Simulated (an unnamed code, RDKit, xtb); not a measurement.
# Isomers of C5H7FGeO, a sample narrowed down, part 2 of 2

Which of a sample of isomers of C5H7FGeO is the most stable in the gas at 298.15 K, and what are its properties? The sample is small against all isomers, and the most stable one of this formula need not be in it.

xtb, the unnamed code and PySCF; isolated molecules. The steps go on from the part before.

### Step 6. The relaxed candidates

```csv
label,spin,r2SCAN-D4/def2-SVP (kcal/mol),"B3LYP/def2-SVP, relaxed (kcal/mol)",time
c325d,singlet,0.0,0.0,27 s
c770b,singlet,4.8,8.3,21 s
c289a,singlet,13.5,14.4,47 s
```

c325d: Bond lengths: C1–C2 1.336 Å, C2–C3 1.507 Å, C3–C4 1.534 Å, C4–C5 1.319 Å, C4–Ge7 1.938 Å, F6–Ge7 1.757 Å, C5–O8 1.166 Å, C1–H9 1.095 Å, C1–H10 1.094 Å, C2–H11 1.097 Å, C3–H12 1.103 Å, C3–H13 1.104 Å, Ge7–H14 1.536 Å, Ge7–H15 1.537 Å. Some angles: C1–C2–C3 124.8°, C2–C3–C4 112.9°, C3–C4–C5 123.1°, C3–C4–Ge7 121.5°, C5–C4–Ge7 115.3°, C4–C5–O8 178.3°, C4–Ge7–F6 106.9°, C1–C2–H11 119.6°, C3–C2–H11 115.7°, C2–C1–H9 121.5°.

c770b: Bond lengths: C2–C3 1.371 Å, C3–C4 1.437 Å, C4–C5 1.362 Å, C5–F6 1.314 Å, C1–Ge7 1.965 Å, C2–Ge7 1.948 Å, C2–O8 1.389 Å, C5–O8 1.334 Å, C1–H9 1.100 Å, C1–H10 1.100 Å, C1–H11 1.100 Å, Ge7–H12 1.543 Å, Ge7–H13 1.545 Å, C3–H14 1.089 Å, C4–H15 1.086 Å. Some angles: C2–C3–C4 107.9°, C3–C2–Ge7 134.0°, C3–C2–O8 108.2°, Ge7–C2–O8 117.8°, C3–C4–C5 104.1°, C4–C5–F6 131.8°, C4–C5–O8 112.8°, F6–C5–O8 115.4°, C1–Ge7–C2 110.7°, C2–O8–C5 107.1°.

c289a: Bond lengths: C1–C2 1.364 Å, C3–C4 1.484 Å, C1–C5 1.429 Å, C3–C5 1.372 Å, C1–F6 1.331 Å, C4–Ge7 1.995 Å, C2–O8 1.365 Å, C3–O8 1.361 Å, C2–H9 1.085 Å, C4–H10 1.099 Å, C4–H11 1.103 Å, Ge7–H12 1.542 Å, Ge7–H13 1.545 Å, Ge7–H14 1.541 Å, C5–H15 1.087 Å. Some angles: C1–C2–O8 108.3°, C2–C1–C5 108.1°, C2–C1–F6 126.4°, C5–C1–F6 125.5°, C3–C4–Ge7 114.3°, C4–C3–C5 133.0°, C4–C3–O8 117.1°, C5–C3–O8 109.8°, C1–C5–C3 105.2°, C2–O8–C3 108.6°.

### Step 7. Are they minima? Harmonic frequencies

The lowest few in one piece go on as finalists. In this search the thermal terms come from GFN2-xTB at its own nearest minimum. The first, c325d:

The input, start.xyz:

```xyz
15
c325d
C      1.477742    -2.435836     0.250811
C      0.866480    -1.330551     0.685883
C     -0.581343    -0.993570     0.435691
C     -0.763330     0.316155    -0.342439
C     -1.381731     1.370127     0.154273
F     -1.123818    -0.610540    -3.140612
Ge    -0.159866     0.496458    -2.175130
O     -1.917884     2.320139     0.565577
H      0.945111    -3.192081    -0.335717
H      2.531974    -2.629362     0.467349
H      1.433358    -0.590377     1.264603
H     -1.064942    -1.814945    -0.118813
H     -1.111199    -0.912567     1.400442
H      1.287004     0.016146    -2.359375
H     -0.440411     1.914132    -2.699217
```

On the command line:

```sh
$ xtb start.xyz --gfn 2 --ohess tight
```

The program printed (excerpt; [...] marks lines left out):

```text
* xtb version 6.7.1
[...]
          :  # basis functions                  45          :
[...]
          :  # electrons                        44          :
[...]
          :  Hamiltonian                  GFN2-xTB          :
[...]
          :  net charge                          0          :
          :  unpaired electrons                  0          :
[...]
   *** convergence criteria satisfied after 14 iterations ***
[...]
   *** GEOMETRY OPTIMIZATION CONVERGED AFTER 22 ITERATIONS ***
[...]
   *** convergence criteria satisfied after 3 iterations ***
[...]
         ::                     SUMMARY                     ::
         :::::::::::::::::::::::::::::::::::::::::::::::::::::
         :: total energy             -24.972511035675 Eh    ::
         :: gradient norm              0.000347726332 Eh/a0 ::
         :: HOMO-LUMO gap              3.345628801042 eV    ::
         ::.................................................::
         :: SCC energy               -25.281157418291 Eh    ::
         :: -> isotropic ES            0.023980290290 Eh    ::
         :: -> anisotropic ES          0.003094294525 Eh    ::
         :: -> anisotropic XC          0.009734467061 Eh    ::
         :: -> dispersion             -0.011245325073 Eh    ::
         :: repulsion energy           0.308646382616 Eh    ::
         :: add. restraining           0.000000000000 Eh    ::
         :: total charge               0.000000000000 e     ::
         :::::::::::::::::::::::::::::::::::::::::::::::::::::
[...]
        22        2.0000           -0.3912315             -10.6460 (HOMO)
        23                         -0.2682819              -7.3003 (LUMO)
[...]
molecular dipole:
                 x           y           z       tot (Debye)
 q only:        0.805      -0.208       0.201
   full:        0.784      -0.066       0.406       2.251
molecular quadrupole (traceless):
[...]
          | TOTAL ENERGY              -24.972511035680 Eh   |
          | TOTAL ENTHALPY            -24.861825799571 Eh   |
          | TOTAL FREE ENERGY         -24.910619969533 Eh   |
          | GRADIENT NORM               0.000347815650 Eh/α |
[...]
```

### Step 8. Thermal terms of the finalists

As xtb prints them, at 298.15 K, with its own treatment of low modes:

```csv
label,SMILES,spin,lowest mode (cm⁻¹),zero-point (kcal/mol),G − E (kcal/mol)
c325d,C=CC[C](=C=O)[GeH2][F],singlet,28,62.2,38.8
c770b,[CH3][GeH2][c]1ccc(F)o1,singlet,23,63.4,41.2
c289a,Fc1coc([CH2][GeH3])c1,singlet,32,62.8,41.3
```

### Step 9. Last filter: a higher level

Each finalist gets a single point at CCSD(T)/def2-SVP + MP2/def2-TZVPP - MP2/def2-SVP.

c325d, CCSD(T)/def2-SVP:

The input, input.yaml:

```yaml
crystal:
  periodic: [false, false, false]
  atoms:
    - {symbol: C, position_ang: [1.477742, -2.435836, 0.250811]}
    - {symbol: C, position_ang: [0.866480, -1.330551, 0.685883]}
    - {symbol: C, position_ang: [-0.581343, -0.993570, 0.435691]}
    - {symbol: C, position_ang: [-0.763330, 0.316155, -0.342439]}
    - {symbol: C, position_ang: [-1.381731, 1.370127, 0.154273]}
    - {symbol: F, position_ang: [-1.123818, -0.610540, -3.140612]}
    - {symbol: Ge, position_ang: [-0.159866, 0.496458, -2.175130]}
    - {symbol: O, position_ang: [-1.917884, 2.320139, 0.565577]}
    - {symbol: H, position_ang: [0.945111, -3.192081, -0.335717]}
    - {symbol: H, position_ang: [2.531974, -2.629362, 0.467349]}
    - {symbol: H, position_ang: [1.433358, -0.590377, 1.264603]}
    - {symbol: H, position_ang: [-1.064942, -1.814945, -0.118813]}
    - {symbol: H, position_ang: [-1.111199, -0.912567, 1.400442]}
    - {symbol: H, position_ang: [1.287004, 0.016146, -2.359375]}
    - {symbol: H, position_ang: [-0.440411, 1.914132, -2.699217]}
basis:
  gaussian:
    orbitals: def2-SVP
correlation:
  method: ccsd_t
  frozen_orbitals: {H: 0, O: 1, Ge: 9, C: 1, F: 1}
```

On the command line:

```sh
$ dft run input.yaml --threads 4 --pin off --max-ram 7830MiB --events-out events.jsonl --progress --plain --runs-dir runs
```

The program printed (excerpt; [...] marks lines left out):

```text
Warning: RAYON_NUM_THREADS=4 ignored (pool sized by the plan → 4); use --threads N
Functional definition: HF
  name "HF"
[...]
1663 factors; integrals over basis functions are off by at most 1.3e-3 eV
[...]
mean field -66464.46970823 eV, -2442.5242105420 hartree, gradient 1.9e-6 eV, S^2 0.000000; 0 other end points of the search recorded, 0 dependent functions left out
16 core orbitals not correlated: weight in the atoms' cores, before any rotation towards them, 1.000 or more for the frozen orbitals, at most 0.000 for the correlated occupied ones
reference -66464.46970823 eV, -2442.5242105420 hartree; 27, 27 occupied and 122, 122 virtual orbitals, 1663 factors
second order -34.10953688 eV of doubles, -0.00000000 eV of singles
cycle   1  -33.98599883 eV  change    1.2e-1 eV  update   1.6e-1
[...]
cycle   9  -35.25030265 eV  change   -6.0e-6 eV  update   4.4e-5
perturbative correction -1.22556161 eV, -0.0450385584 hartree
Total energy: -66500.94557249 eV, -2443.8646738291 hartree
```

It took 27 s on 4 threads of AMD EPYC 9R45 (Zen 5), shared host; peak memory 2 GiB.

### Step 10. c325d at MP2/def2-TZVPP

input.yaml, as its differences from that of step 9:

```diff
@@ -1 +1,4 @@
+basis:
+  gaussian:
+    orbitals: def2-TZVPP
 crystal:
@@ -18,7 +21,4 @@
     - {symbol: H, position_ang: [-0.440411, 1.914132, -2.699217]}
-basis:
-  gaussian:
-    orbitals: def2-SVP
 correlation:
-  method: ccsd_t
+  method: mp2
   frozen_orbitals: {H: 0, O: 1, Ge: 9, C: 1, F: 1}
```

On the command line:

```sh
$ dft run input.yaml --threads 4 --pin off --max-ram 7830MiB --events-out events.jsonl --progress --plain --runs-dir runs
```

The program printed:

```text
Warning: RAYON_NUM_THREADS=4 ignored (pool sized by the plan → 4); use --threads N
[... 2 set-up lines as earlier in the session ...]
  exchange = exact_x
  correlation = 0
2241 factors; integrals over basis functions are off by at most 8.7e-4 eV
mean field evaluation 1: about -66477.2949 eV, gradient 5.0e1 eV
mean field evaluation 2: about -66477.6890 eV, gradient 5.0e1 eV
mean field evaluation 4: about -66483.3923 eV, gradient 6.2e0 eV
mean field evaluation 8: about -66483.5206 eV, gradient 7.8e-1 eV
mean field evaluation 16: about -66483.5239 eV, gradient 2.1e-6 eV
mean field -66483.52394109 eV, -2443.2244406841 hartree, gradient 2.0e-6 eV, S^2 0.000000; 0 other end points of the search recorded, 0 dependent functions left out
16 core orbitals not correlated: weight in the atoms' cores, before any rotation towards them, 1.000 or more for the frozen orbitals, at most 0.000 for the correlated occupied ones
reference -66483.52394109 eV, -2443.2244406841 hartree; 27, 27 occupied and 320, 320 virtual orbitals, 2241 factors
second order -41.59052691 eV of doubles, -0.00000000 eV of singles
Total energy: -66525.11446800 eV, -2444.7528643569 hartree
```

Run time: 5.7 s. Hardware: 4 threads of AMD EPYC 9R45 (Zen 5), shared host; peak memory 1.4 GiB.

### Step 11. c770b at CCSD(T)/def2-SVP

The input, input.yaml:

```yaml
crystal:
  periodic: [false, false, false]
  atoms:
    - {symbol: C, position_ang: [-3.492802, -1.738208, 0.807970]}
    - {symbol: C, position_ang: [-1.047783, -2.461594, -1.157005]}
    - {symbol: C, position_ang: [0.160124, -3.110659, -1.176400]}
    - {symbol: C, position_ang: [1.138809, -2.204717, -1.711902]}
    - {symbol: C, position_ang: [0.432657, -1.070245, -1.974474]}
    - {symbol: F, position_ang: [0.795166, 0.090682, -2.471084]}
    - {symbol: Ge, position_ang: [-2.843448, -2.959069, -0.588414]}
    - {symbol: O, position_ang: [-0.859475, -1.181383, -1.661031]}
    - {symbol: H, position_ang: [-2.847131, -1.796136, 1.696709]}
    - {symbol: H, position_ang: [-4.521591, -2.000138, 1.097783]}
    - {symbol: H, position_ang: [-3.485098, -0.703527, 0.433851]}
    - {symbol: H, position_ang: [-2.732811, -4.407561, -0.067153]}
    - {symbol: H, position_ang: [-3.796681, -2.921614, -1.803970]}
    - {symbol: H, position_ang: [0.337035, -4.132155, -0.843655]}
    - {symbol: H, position_ang: [2.200430, -2.365224, -1.877922]}
basis:
  gaussian: {orbitals: def2-SVP}
correlation: {method: ccsd_t, frozen_orbitals: {H: 0, O: 1, Ge: 9, C: 1, F: 1}}
```

On the command line:

```sh
$ dft run input.yaml --threads 4 --pin off --max-ram 7830MiB --events-out events.jsonl --progress --plain --runs-dir runs
```

The program printed (excerpt; [...] marks lines left out):

```text
Warning: RAYON_NUM_THREADS=4 ignored (pool sized by the plan → 4); use --threads N
[... 2 set-up lines as earlier in the session ...]
[...]
1668 factors; integrals over basis functions are off by at most 1.5e-3 eV
[...]
mean field -66463.79616827 eV, -2442.4994584049 hartree, gradient 2.3e-6 eV, S^2 0.000000; 0 other end points of the search recorded, 0 dependent functions left out; unrestricted orbitals would lower it
16 core orbitals not correlated: weight in the atoms' cores, before any rotation towards them, 1.000 or more for the frozen orbitals, at most 0.000 for the correlated occupied ones
reference -66463.79616827 eV, -2442.4994584049 hartree; 27, 27 occupied and 122, 122 virtual orbitals, 1668 factors
second order -34.20917184 eV of doubles, -0.00000000 eV of singles
cycle   1  -34.17341479 eV  change    3.6e-2 eV  update   1.4e-1
[...]
cycle   9  -35.33249184 eV  change   -4.0e-5 eV  update   5.0e-5
perturbative correction -1.22849065 eV, -0.0451461986 hartree
Total energy: -66500.35715076 eV, -2443.8430497294 hartree
```

Wall time 29 s (4 threads of AMD EPYC 9R45 (Zen 5), shared host); peak memory 2 GiB.

For c770b, c289a the log finds that unrestricted Hartree-Fock orbitals lie lower, a sign to watch the closed-shell reference there.

### Step 12. The ranking

Energies in kcal/mol from c325d; G adds the thermal terms to the CCSD(T)/def2-SVP + MP2/def2-TZVPP - MP2/def2-SVP energy. The columns left of the relaxed level are at the tight-binding geometries.

| label | SMILES | spin | GFN2-xTB | HF/STO-3G | r2SCAN-D4/def2-SVP | B3LYP/def2-SVP | HF/def2-SVP | MP2/def2-SVP | CCSD(T)/def2-SVP + MP2/def2-TZVPP - MP2/def2-SVP | G | share at equilibrium | T1 |
| --- | --- | --- | --- | --- | --- | --- | --- | --- | --- | --- | --- | --- |
| c325d | C=CC[C](=C=O)[GeH2][F] | singlet | 0.0 | 0.0 | 0.0 | 0.0 | 0.0 | 0.0 | 0.0 | 0.0 | 100.0 % | 0.014 |
| c770b | [CH3][GeH2][c]1ccc(F)o1 | singlet | -0.1 | -62.9 | 4.8 | 8.3 | 15.5 | 13.2 | 12.3 | 14.7 | < 0.1 % | 0.012 |
| c289a | Fc1coc([CH2][GeH3])c1 | singlet | -4.9 | -51.2 | 13.5 | 14.4 | 22.6 | 20.6 | 21.3 | 23.8 | < 0.1 % | 0.012 |

Lowest found: c325d, `C=CC[C](=C=O)[GeH2][F]`, a singlet. Bond lengths: C1–C2 1.336 Å, C2–C3 1.507 Å, C3–C4 1.534 Å, C4–C5 1.319 Å, C4–Ge7 1.938 Å, F6–Ge7 1.757 Å, C5–O8 1.166 Å, C1–H9 1.095 Å, C1–H10 1.094 Å, C2–H11 1.097 Å, C3–H12 1.103 Å, C3–H13 1.104 Å, Ge7–H14 1.536 Å, Ge7–H15 1.537 Å. Some angles: C1–C2–C3 124.8°, C2–C3–C4 112.9°, C3–C4–C5 123.1°, C3–C4–Ge7 121.5°, C5–C4–Ge7 115.3°, C4–C5–O8 178.3°, C4–Ge7–F6 106.9°, C1–C2–H11 119.6°, C3–C2–H11 115.7°, C2–C1–H9 121.5°.

```xyz
15

C     1.4777   -2.4358    0.2508
C     0.8665   -1.3306    0.6859
C    -0.5813   -0.9936    0.4357
C    -0.7633    0.3162   -0.3424
C    -1.3817    1.3701    0.1543
F    -1.1238   -0.6105   -3.1406
Ge   -0.1599    0.4965   -2.1751
O    -1.9179    2.3201    0.5656
H     0.9451   -3.1921   -0.3357
H     2.5320   -2.6294    0.4673
H     1.4334   -0.5904    1.2646
H    -1.0649   -1.8149   -0.1188
H    -1.1112   -0.9126    1.4004
H     1.2870    0.0161   -2.3594
H    -0.4404    1.9141   -2.6992
```

### Step 13. What came out

The summary covers parts 1 to 2.

| quantity | value |
| --- | --- |
| lowest structure found | C=CC[C](=C=O)[GeH2][F], singlet |
| next finalist | [CH3][GeH2][c]1ccc(F)o1, singlet, 14.7 kcal/mol higher in G |
| share at equilibrium, among the finalists | 100.0 % |
| funnel | 27 starts, 23 minima at GFN2-xTB, 8 screening runs, 3 relaxed, 3 ranked |

In words: The search ends on `C=CC[C](=C=O)[GeH2][F]`. The margin of 14.7 kcal/mol over the next finalist is beyond the usual error of the last level; it says nothing of structures that weren't ranked. r2SCAN-D4/def2-SVP, B3LYP/def2-SVP, HF/def2-SVP and MP2/def2-SVP already put its bonding pattern lowest among the structures in one piece; GFN2-xTB favours the singlet Fc1coc([CH2][GeH3])c1; HF/STO-3G favours the singlet [CH3][GeH2][c]1ccc(F)o1. 2 minima inside the window were never screened. Lowest found is not proven lowest: the search is finite, and each finalist counts with one conformer. Only 10 drawn patterns were tried, so whole families of isomers are missing, and the result ranks this sample alone.
